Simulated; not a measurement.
# BaHCl: a Cl atom hops into a vacancy

One Cl atom is taken out of a 2×2×1 supercell of BaHCl. How high is the barrier for its neighbour Cl17, 4.37 Å away, to move into the hole? The program relaxes both ends, then the band.

Method: DFT PBE, plane waves, PAW, scalar-relativistic, no spin polarisation.

## 1. The starting structure

The cell holds 23 atoms (Ba8Cl7H8): a = 8.770 Å, b = 8.770 Å, c = 7.164 Å, α = 90.00°, β = 90.00°, γ = 90.00°.

The empty site lies at (4.38, -2.18, 4.66) Å, and Cl17 starts at (4.38, 2.19, 4.62) Å. All atoms were shaken by about 0.02 Å to break the symmetry.

The coordinates stand in the first input below.

## 2. Nudged elastic band

crystal.atoms is the first end and neb.final_atoms the second, which differs in Cl17 alone.

Contents of input.yaml:

```yaml
crystal:
  lattice:
    - [8.76986, 0.0, 0.0]
    - [0.0, 8.76986, 0.0]
    - [0.0, 0.0, 7.164306]
  atoms:
    - { symbol: Ba, position: [-0.0030674, 0.24958184, 0.21781132] }
    - { symbol: Ba, position: [0.24785946, 0.00068545, 0.78271848] }
    - { symbol: H, position: [-0.00031001, -0.00092908, 0.00211275] }
    - { symbol: H, position: [0.25031883, 0.25271798, 0.00136626] }
    - { symbol: Cl, position: [0.00152045, 0.2468195, 0.65118002] }
    - { symbol: Cl, position: [0.25227294, 0.00319982, 0.34878286] }
    - { symbol: Ba, position: [-0.00158968, 0.75036801, 0.21532216] }
    - { symbol: Ba, position: [0.24546554, 0.49938795, 0.78502807] }
    - { symbol: H, position: [-0.00336652, 0.49792105, -0.00324711] }
    - { symbol: H, position: [0.24823721, 0.75208745, 0.00141109] }
    - { symbol: Cl, position: [0.00036894, 0.74882823, 0.65443502] }
    - { symbol: Cl, position: [0.2473237, 0.50382669, 0.34686658] }
    - { symbol: Ba, position: [0.5002471, 0.24861834, 0.21766653] }
    - { symbol: Ba, position: [0.75364511, 0.0013653, 0.78235617] }
    - { symbol: H, position: [0.4969056, -0.00018018, 0.00241724] }
    - { symbol: H, position: [0.75123327, 0.25007802, -0.0041151] }
    - { symbol: Cl, position: [0.49996056, 0.24918256, 0.64484582] }
    - { symbol: Cl, position: [0.74985033, -0.00125183, 0.34571635] }
    - { symbol: Ba, position: [0.49813264, 0.74832567, 0.21386894] }
    - { symbol: Ba, position: [0.74654252, 0.50002332, 0.78756247] }
    - { symbol: H, position: [0.497542, 0.49857602, 0.00011803] }
    - { symbol: H, position: [0.75024008, 0.75016068, -0.00572107] }
    - { symbol: Cl, position: [0.74929618, 0.50572681, 0.35240956] }
kpoints:
  mp_grid: { grid: [2, 2, 2] }
magnetization:
  spin_polarized: false
scf:
  occupations: { method: fermi_dirac, width: 0.05 }
hamiltonian:
  pseudopotentials: { kind: paw }
  xc: pbe
basis:
  ecutwfc: 420
neb:
  images: 3
  relax_end_points: true
  climbing: true
  f_tol: 0.05
  max_iterations: 40
  order_check: false
  final_atoms:
    - { symbol: Ba, position: [-0.0030674, 0.24958184, 0.21781132] }
    - { symbol: Ba, position: [0.24785946, 0.00068545, 0.78271848] }
    - { symbol: H, position: [-0.00031001, -0.00092908, 0.00211275] }
    - { symbol: H, position: [0.25031883, 0.25271798, 0.00136626] }
    - { symbol: Cl, position: [0.00152045, 0.2468195, 0.65118002] }
    - { symbol: Cl, position: [0.25227294, 0.00319982, 0.34878286] }
    - { symbol: Ba, position: [-0.00158968, 0.75036801, 0.21532216] }
    - { symbol: Ba, position: [0.24546554, 0.49938795, 0.78502807] }
    - { symbol: H, position: [-0.00336652, 0.49792105, -0.00324711] }
    - { symbol: H, position: [0.24823721, 0.75208745, 0.00141109] }
    - { symbol: Cl, position: [0.00036894, 0.74882823, 0.65443502] }
    - { symbol: Cl, position: [0.2473237, 0.50382669, 0.34686658] }
    - { symbol: Ba, position: [0.5002471, 0.24861834, 0.21766653] }
    - { symbol: Ba, position: [0.75364511, 0.0013653, 0.78235617] }
    - { symbol: H, position: [0.4969056, -0.00018018, 0.00241724] }
    - { symbol: H, position: [0.75123327, 0.25007802, -0.0041151] }
    - { symbol: Cl, position: [0.49967045, -0.24910603, 0.65004423] }
    - { symbol: Cl, position: [0.74985033, -0.00125183, 0.34571635] }
    - { symbol: Ba, position: [0.49813264, 0.74832567, 0.21386894] }
    - { symbol: Ba, position: [0.74654252, 0.50002332, 0.78756247] }
    - { symbol: H, position: [0.497542, 0.49857602, 0.00011803] }
    - { symbol: H, position: [0.75024008, 0.75016068, -0.00572107] }
    - { symbol: Cl, position: [0.74929618, 0.50572681, 0.35240956] }
```

Run with:

```sh
> dft run input.yaml --threads 4 --pin off --max-ram 8192MiB --backend cpu --events-out ev --progress --plain --runs-dir out
```

The log of the run, shortened:

```text
Warning: neb: disabling space-group detection — the band's intermediate images generally break the endpoint symmetry, so no spatial operation reduces the k-mesh or symmetrises the density, except that a semilocal band can use its path's symmetry ahead of convergence; time reversal is [...]
Warning: RAYON_NUM_THREADS=4 ignored (pool sized by the plan → 4); use --threads N
[...]
Pseudopotentials: kind: paw
Pseudopotential: Ba, paw, valence charge 10, recommended cutoff 420 eV (normal), Ba.paw
Pseudopotential: H, paw, valence charge 1, recommended cutoff 420 eV (normal), H.paw
Pseudopotential: Cl, paw, valence charge 7, recommended cutoff 420 eV (normal), Cl.paw
Functional definition: PBE
[...]
parallel-image band execution: 3 concurrent image workers
NEB image 0
Crystal: 23 atoms, lattice volume = 551.010 Å³
Basis set: ecut = 420 eV, 10719 PW (Γ), exchange–correlation on 120×120×96 points (8 copies of the dense FFT grid, shifted against one another)
Bands: 92, of which v1, the nominal top of the filled ones, is band 69 counted from 1 (68 counted from 0)
Symmetry: 1 space group operations
k-points: 8
[...]
SCF iter   1: F=—  HF=-55313.740349 eV  |F-HF|=—  |Δ(HF+E_count)|=         —  Δρ=2.41e-3  dr2=1.90e-1  ethr=1.77e-3  ⟨swp⟩=15.1  Hψ=5227  notcnv=0  defer=4
[...]
NSCF: frozen V_eff on 8 k-points
NEB image 4
[...]
NSCF: frozen V_eff on 8 k-points
NEB end point (image 0): max|allowed force component| = 5.344e-1 eV/Å (the criterion of neb.relax_end_points is 1.000e-2)
NEB end point (image 4): max|allowed force component| = 5.355e-1 eV/Å (the criterion of neb.relax_end_points is 1.000e-2)
NEB image 0, for its relaxation
[...]
NEB image 0, for its relaxation
[...]
NEB image 0, for its relaxation
[...]
NEB image 0, for its relaxation
[...]
NEB image 0
[...]
NSCF: frozen V_eff on 8 k-points
NEB end point (image 0): relaxed in 20 SCF iterations, 0.174883 eV lower, largest move of an atom 0.122 Å; not tested for a saddle point
NEB image 4, for its relaxation
[...]
NEB image 4, for its relaxation
[...]
SCF iter   4: F=—  HF=-55313.779469 eV  |F-HF|=—  |Δ(HF+E_count)|=   5.10e-4  Δρ=1.30e-4  dr2=2.04e-4  ethr=1.78e-6  ⟨swp⟩=2.0  Hψ=1063  notcnv=0  defer=99
```

## 3. More of the same log

Output, continued, shortened:

```text
SCF iter   5: F=—  HF=-55313.779517 eV  |F-HF|=—  |Δ(HF+E_count)|=   4.80e-5  Δρ=3.87e-5  dr2=1.13e-5  ethr=1.49e-7  ⟨swp⟩=2.0  Hψ=1051  notcnv=0  defer=99
[...]
NEB image 4, for its relaxation
[...]
NEB image 4, for its relaxation
[...]
NEB image 4
[...]
NSCF: frozen V_eff on 8 k-points
NEB end point (image 4): relaxed in 22 SCF iterations, 0.177313 eV lower, largest move of an atom 0.148 Å; not tested for a saddle point
NEB image 1
[...]
NEB image 2
[...]
NEB image 3
[...]
NEB iter   1: max|band force component| = 4.495e0 eV/Å  barrier→ = 3.9330 eV  barrier← = 3.9330 eV  Δτ_max = 0.1996 Å  (47 SCF iters)
[...]
NEB iter   2: max|band force component| = 1.809e0 eV/Å  barrier→ = 2.4167 eV  barrier← = 2.4167 eV  Δτ_max = 0.2000 Å  (26 SCF iters)
NEB image 1
[...]
NEB image 2
[...]
SCF iter   2: F=—  HF=-55312.023759 eV  |F-HF|=—  |Δ(HF+E_count)|=   9.89e-2  Δρ=3.83e-3  dr2=2.57e-1  ethr=4.21e-4  ⟨swp⟩=2.6  Hψ=859  notcnv=0
```

## 4. The log goes on

The log, continued, shortened:

```text
SCF iter   3: F=—  HF=-55311.960108 eV  |F-HF|=—  |Δ(HF+E_count)|=   6.37e-2  Δρ=1.01e-3  dr2=1.89e-2  ethr=1.87e-4  ⟨swp⟩=3.8  Hψ=1621  notcnv=0  defer=11
[...]
NEB image 3
[...]
NEB iter   3: max|band force component| = 9.848e-1 eV/Å  barrier→ = 1.9163 eV  barrier← = 1.9163 eV  Δτ_max = 0.1637 Å  (24 SCF iters)
[...]
NEB iter   8: max|band force component| = 1.073e-1 eV/Å  barrier→ = 1.6582 eV  barrier← = 1.6582 eV  CI = image 2  Δτ_max = 0.0125 Å  (19 SCF iters)
[...]
NEB iter   9: max|band force component| = 1.711e-2 eV/Å  barrier→ = 1.6559 eV  barrier← = 1.6559 eV  CI = image 2  Δτ_max = 0.0000 Å  (17 SCF iters)
SCF converged after 7 iterations
Free energy (F): -55312.216521 eV
[...]
E sigma→0 (E₀):  -55312.189342 eV
Entropy (-TS):   -0.054359 eV (-2.363 meV/atom)
Fermi energy:    8.182380 eV
[...]
--- Forces (eV/Å), atoms counted from 1 ---
[...]
    - { symbol: Ba, position: [0.4990642671203278, 0.24494490929932683, 0.21875642710014817] }
    - { symbol: Ba, position: [0.7578470828374654, 0.0002656468615825099, 0.8214280581504017] }
    - { symbol: H, position: [0.4990618678094333, 0.00026127682143620157, 0.006961545579221593] }
    - { symbol: H, position: [0.742488011542949, 0.2584451127712476, 0.002682717241993019] }
    - { symbol: Cl, position: [0.49907036865664695, 0.00024641997321753076, 0.5629283245605888] }
    - { symbol: Cl, position: [0.7768395450768022, 0.0002632605811074333, 0.3035887465953252] }
    - { symbol: Ba, position: [0.4990643958510857, 0.7555710562331623, 0.21875656757138834] }
    - { symbol: Ba, position: [0.7540128223335077, 0.5002545247069274, 0.8040016607186319] }
    - { symbol: H, position: [0.4990630680375213, 0.5002547478151304, -0.010412938748165622] }
    - { symbol: H, position: [0.7424920766426789, 0.7420734505774935, 0.002682098527750713] }
    - { symbol: Cl, position: [0.7346147270031075, 0.5002599303960883, 0.36321473275431626] }
```

Wall time 2.7 min (4 threads of Intel Xeon 6975P-C (Granite Rapids), shared host); peak memory 2.4 GiB.

## 5. The band, image by image

Images 0 and 4 are the ends. Energies count from image 0; the path length is the program's own measure over all atoms.

| image | path (Å) | energy (eV) | Cl17 x y z (Å) | band force (eV/Å) |
| --- | --- | --- | --- | --- |
| 0 | 0.000 | 0.0000 | 4.38 2.19 4.70 | - |
| 1 | 1.199 | 0.8063 | 4.38 1.15 4.32 | 0.017 |
| 2* | 2.399 | 1.6559 | 4.38 0.00 4.03 | 0.015 |
| 3 | 3.598 | 0.8059 | 4.38 -1.14 4.32 | 0.017 |
| 4 | 4.797 | 0.0000 | 4.38 -2.19 4.70 | - |

The star marks the climbing image.

image, energy (eV) and a bar:
```
        0      0.000 
        1      0.806 ###############
        2      1.656 ##############################
        3      0.806 ###############
        4      0.000
```

The top of the band by iteration:

```csv
iteration,highest image above image 0 (eV),largest band force (eV/Å)
1,3.9330,4.495
2,2.4167,1.809
3,1.9163,0.985
4,1.7384,0.470
5,1.6713,0.099
6,1.6648,0.052
7,1.6594,0.073
8,1.6582,0.107
9,1.6559,0.017
```

The band as a trajectory file:

```xyz
23
Lattice="8.770 0.000 0.000 0.000 8.770 0.000 0.000 0.000 7.164" Properties=species:S:1:pos:R:3 pbc="T T T" image=0 dE=0.0000
Ba   -0.008    2.194    1.493
Ba    2.177    0.009    5.690
H    -0.008    0.007    0.016
H     2.180    2.194    0.015
Cl   -0.008    2.194    4.684
Cl    2.206   -0.020    2.490
Ba   -0.008    6.579    1.488
Ba    2.177    4.379    5.690
H    -0.008    4.382    0.016
H     2.182    6.579   -0.038
Cl   -0.008    6.579    4.698
Cl    2.206    4.409    2.490
Ba    4.376    2.194    1.488
Ba    6.577    0.010    5.691
H     4.377    0.005   -0.038
H     6.574    2.194    0.016
Cl    4.377    2.194    4.698
Cl    6.548   -0.020    2.490
Ba    4.377    6.579    1.412
Ba    6.577    4.379    5.690
H     4.377    4.384   -0.038
H     6.572    6.579   -0.038
Cl    6.548    4.409    2.490
23
Lattice="8.770 0.000 0.000 0.000 8.770 0.000 0.000 0.000 7.164" Properties=species:S:1:pos:R:3 pbc="T T T" image=1 dE=0.8063
Ba   -0.008    2.217    1.502
Ba    2.120   -0.048    5.815
H    -0.008    0.027    0.044
H     2.223    2.256   -0.008
Cl   -0.008    2.214    4.712
Cl    2.041   -0.024    2.295
Ba   -0.008    6.566    1.523
Ba    2.153    4.401    5.722
H    -0.008    4.410    0.035
H     2.199    6.518    0.018
Cl   -0.008    6.571    4.724
Cl    2.276    4.389    2.569
Ba    4.377    2.173    1.478
Ba    6.634   -0.048    5.815
H     4.377    0.003    0.033
H     6.531    2.256   -0.008
Cl    4.377    1.148    4.316
Cl    6.713   -0.024    2.295
Ba    4.377    6.607    1.493
Ba    6.600    4.401    5.722
H     4.377    4.382   -0.082
H     6.555    6.518    0.018
Cl    6.477    4.389    2.569
23
Lattice="8.770 0.000 0.000 0.000 8.770 0.000 0.000 0.000 7.164" Properties=species:S:1:pos:R:3 pbc="T T T" image=2 dE=1.6559
Ba   -0.008    2.227    1.512
Ba    2.107    0.002    5.885
H    -0.008    0.002    0.031
H     2.242    2.267    0.019
Cl   -0.008    2.202    4.724
Cl    1.941    0.002    2.175
Ba   -0.008    6.548    1.512
Ba    2.141    4.387    5.760
H    -0.008    4.387    0.045
H     2.242    6.508    0.019
Cl   -0.008    6.573    4.724
Cl    2.311    4.387    2.602
Ba    4.377    2.148    1.567
Ba    6.646    0.002    5.885
H     4.377    0.002    0.050
H     6.512    2.267    0.019
Cl    4.377    0.002    4.033
Cl    6.813    0.002    2.175
Ba    4.377    6.626    1.567
Ba    6.613    4.387    5.760
H     4.377    4.387   -0.075
H     6.512    6.508    0.019
Cl    6.442    4.387    2.602
23
Lattice="8.770 0.000 0.000 0.000 8.770 0.000 0.000 0.000 7.164" Properties=species:S:1:pos:R:3 pbc="T T T" image=3 dE=0.8059
Ba   -0.008    2.208    1.523
Ba    2.120    0.052    5.816
H    -0.008   -0.022    0.045
H     2.199    2.256    0.019
Cl   -0.008    2.203    4.725
Cl    2.041    0.029    2.296
Ba   -0.008    6.557    1.503
Ba    2.153    4.373    5.723
H    -0.008    4.364    0.036
H     2.223    6.519   -0.007
Cl   -0.008    6.561    4.713
Cl    2.276    4.386    2.570
Ba    4.377    2.167    1.494
Ba    6.634    0.052    5.816
H     4.377    0.002    0.034
H     6.554    2.256    0.019
Cl    4.377   -1.144    4.317
Cl    6.713    0.029    2.296
Ba    4.377    6.601    1.479
Ba    6.600    4.373    5.723
H     4.377    4.392   -0.081
H     6.531    6.518   -0.007
Cl    6.477    4.386    2.570
23
Lattice="8.770 0.000 0.000 0.000 8.770 0.000 0.000 0.000 7.164" Properties=species:S:1:pos:R:3 pbc="T T T" image=4 dE=0.0000
Ba   -0.008    2.195    1.490
Ba    2.177   -0.005    5.692
H    -0.008   -0.002    0.017
H     2.181    2.195   -0.037
Cl   -0.008    2.195    4.700
Cl    2.206    0.025    2.492
Ba   -0.008    6.580    1.495
Ba    2.176    4.395    5.692
H    -0.008    4.392    0.017
H     2.179    6.580    0.017
Cl   -0.008    6.580    4.684
Cl    2.206    4.366    2.492
Ba    4.377    2.195    1.412
Ba    6.577   -0.005    5.692
H     4.377    0.000   -0.037
H     6.572    2.195   -0.037
Cl    4.376   -2.190    4.700
Cl    6.547    0.024    2.492
Ba    4.377    6.580    1.490
Ba    6.577    4.395    5.692
H     4.377    4.391   -0.037
H     6.574    6.580    0.017
Cl    6.547    4.366    2.492
```

## 6. What came out

```
                    quantity                                                                   value
      relaxation of the ends  0.175 eV lower, moves up to 0.12 Å; 0.177 eV lower, moves up to 0.15 Å
            barrier forwards                                                                1.656 eV
           barrier backwards                                                                1.656 eV
second end relative to first                                                                0.000 eV
               highest image                                                   2 of 0 to 4, climbing
             band iterations                                                                       9
```

What this shows: The barrier from the first end is 1.66 eV, 64 times kT at 300 K, which at an assumed attempt frequency of 10^13 s⁻¹ means a rate near 10^-15 s⁻¹. Both ends agree in energy to 1 meV; they were built as equivalent. The input switches the test of curvatures off, so the top was not shown to be a first-order saddle. This hop goes past the nearest neighbours of the empty site; the usual, shorter hop can have a lower barrier. In 23 atoms the vacancy feels its images, and neither cell size nor mesh was tested. The vacancy is neutral; in an ionic crystal a charged one is often the stable form, and its barrier can differ. The cell holds an odd number of electrons and is run without spin, so the carrier that the neutral vacancy leaves (a hole for a missing cation, an electron for a missing anion) is spread over both spins.
